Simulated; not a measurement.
# H4NCl: one candidate structure, part 4 of 4

Aim: relax H4NCl from this start, scheelite type (I4_1/a, No. 88), and see where it ends.

DFT PBE, scalar-relativistic, plane waves, PAW. Earlier steps stand in the parts before.

### 5 Changed: mp_grid.grid [12, 12, 12], eigensolver.kind davidson

input.yaml reads:

```yaml
crystal:
  lattice:
    - [-2.4043079796, 2.4043079796, 4.985777138]
    - [2.4043079796, -2.4043079796, 4.985777138]
    - [2.4043079796, 2.4043079796, -4.985777138]
  atoms:
    - { symbol: H, position: [0.6171567472, 0.439842092, 0.1773146552] }
    - { symbol: H, position: [0.189842092, 0.5125274369, 0.3226853448] }
    - { symbol: H, position: [0.2625274369, 0.439842092, 0.8226853448] }
    - { symbol: H, position: [0.189842092, 0.8671567472, 0.6773146552] }
    - { symbol: H, position: [0.1328432528, 0.810157908, 0.3226853448] }
    - { symbol: H, position: [0.560157908, 0.7374725631, 0.1773146552] }
    - { symbol: H, position: [0.4874725631, 0.810157908, 0.6773146552] }
    - { symbol: H, position: [0.560157908, 0.3828432528, 0.8226853448] }
    - { symbol: "N", position: [0.25, 0.75, 0.5] }
    - { symbol: "N", position: [0.5, 0.5, 0.0] }
    - { symbol: Cl, position: [0.75, 0.25, 0.5] }
    - { symbol: Cl, position: [0.0, 0.0, 0.0] }
basis:
  ecutwfc: 420
kpoints:
  mp_grid: { grid: [12, 12, 12] }
hamiltonian:
  xc: pbe
scf:
  occupations: { method: gaussian, width: 0.02 }
  eigensolver: { kind: davidson }
output:
  forces: true
  eigenvalues: true
  stress: true
```

On the command line:

```
$ dft run input.yaml --threads 1 --pin off --max-ram 2560MiB --backend cpu --events-out ev --progress --plain --runs-dir out
```

The program printed (excerpt; [...] marks lines left out):

```text
Warning: RAYON_NUM_THREADS=1 ignored (pool sized by the plan → 1); use --threads N
[...]
Pseudopotentials: kind: paw
Pseudopotential: H, paw, valence charge 1, recommended cutoff 420 eV (normal), H.paw
Pseudopotential: N, paw, valence charge 5, recommended cutoff 420 eV (normal), N.paw
Pseudopotential: Cl, paw, valence charge 7, recommended cutoff 420 eV (normal), Cl.paw
Functional definition: PBE
[...]
Crystal: 12 atoms, lattice volume = 115.285 Å³
[...]
  atom   8  H      0.00082586     0.00000000     0.00179835
[...]
--- Stress (GPa, compression-positive) ---
        0.011778       0.000000       0.000000
        0.000000       0.011778       0.000000
        0.000000       0.000000       0.001050
  P = ⅓ Tr σ = 0.0082 GPa (0.082 kbar)
--- Band table (eV; the first three rows and the last of 163) ---
  k-point 0: bands = ["-17.5526", "-17.2157", "-11.7397", "-11.1839", "-7.1414", "-6.8240", "-6.8240", "-6.6869", "-6.6869", "-6.5555", "-0.5959", "-0.0773", "-0.0773", "0.6069", "0.6069", "0.9842", "5.2238", "7.5010", "8.0856"]
[...]
```

Wall time 30 s (1 thread of Arm Neoverse V1, shared host); peak memory 0.57 GiB.

| run | ending | energy change | pressure (GPa) | gap (eV) | force (eV/Å) | cycles | time |
| --- | --- | --- | --- | --- | --- | --- | --- |
| step 4 | converged | 0 | 0.0 | 4.18 | 0.00 | - | 79 s |
| variant | converged | 0.0 meV/atom | 0.0 | 4.18 | 0.00 | 6 | 30 s |

Changing the k-point mesh and solver leaves the energy as it was (0.0 meV/atom).

### 6 Results

What follows sums up all 4 parts. Changes of volume or cell count from the first structure of part 1.

Formation energies count from the elements, computed with the same settings in runs not shown here.

```
                          quantity                                                                      value
               cell (conventional)  a = 4.809 Å, b = 4.809 Å, c = 9.972 Å, α = 90.00°, β = 90.00°, γ = 90.00°
                       space group                                                         I4_1/amd (No. 141)
                            volume                                                               9.61 Å³/atom
                   gap on the mesh                                                                    4.18 eV
formation energy from the elements                                                             -0.558 eV/atom
```

What this shows: The structure ended in another space group than at the start: I4_1/a to I4_1/amd. With -0.56 eV/atom it lies under the elements, which doesn't yet make it stable against other compounds of them.

The gaps are Kohn-Sham values of a semilocal functional, not quasiparticle or optical gaps. Such gaps usually fall short of the measured ones.
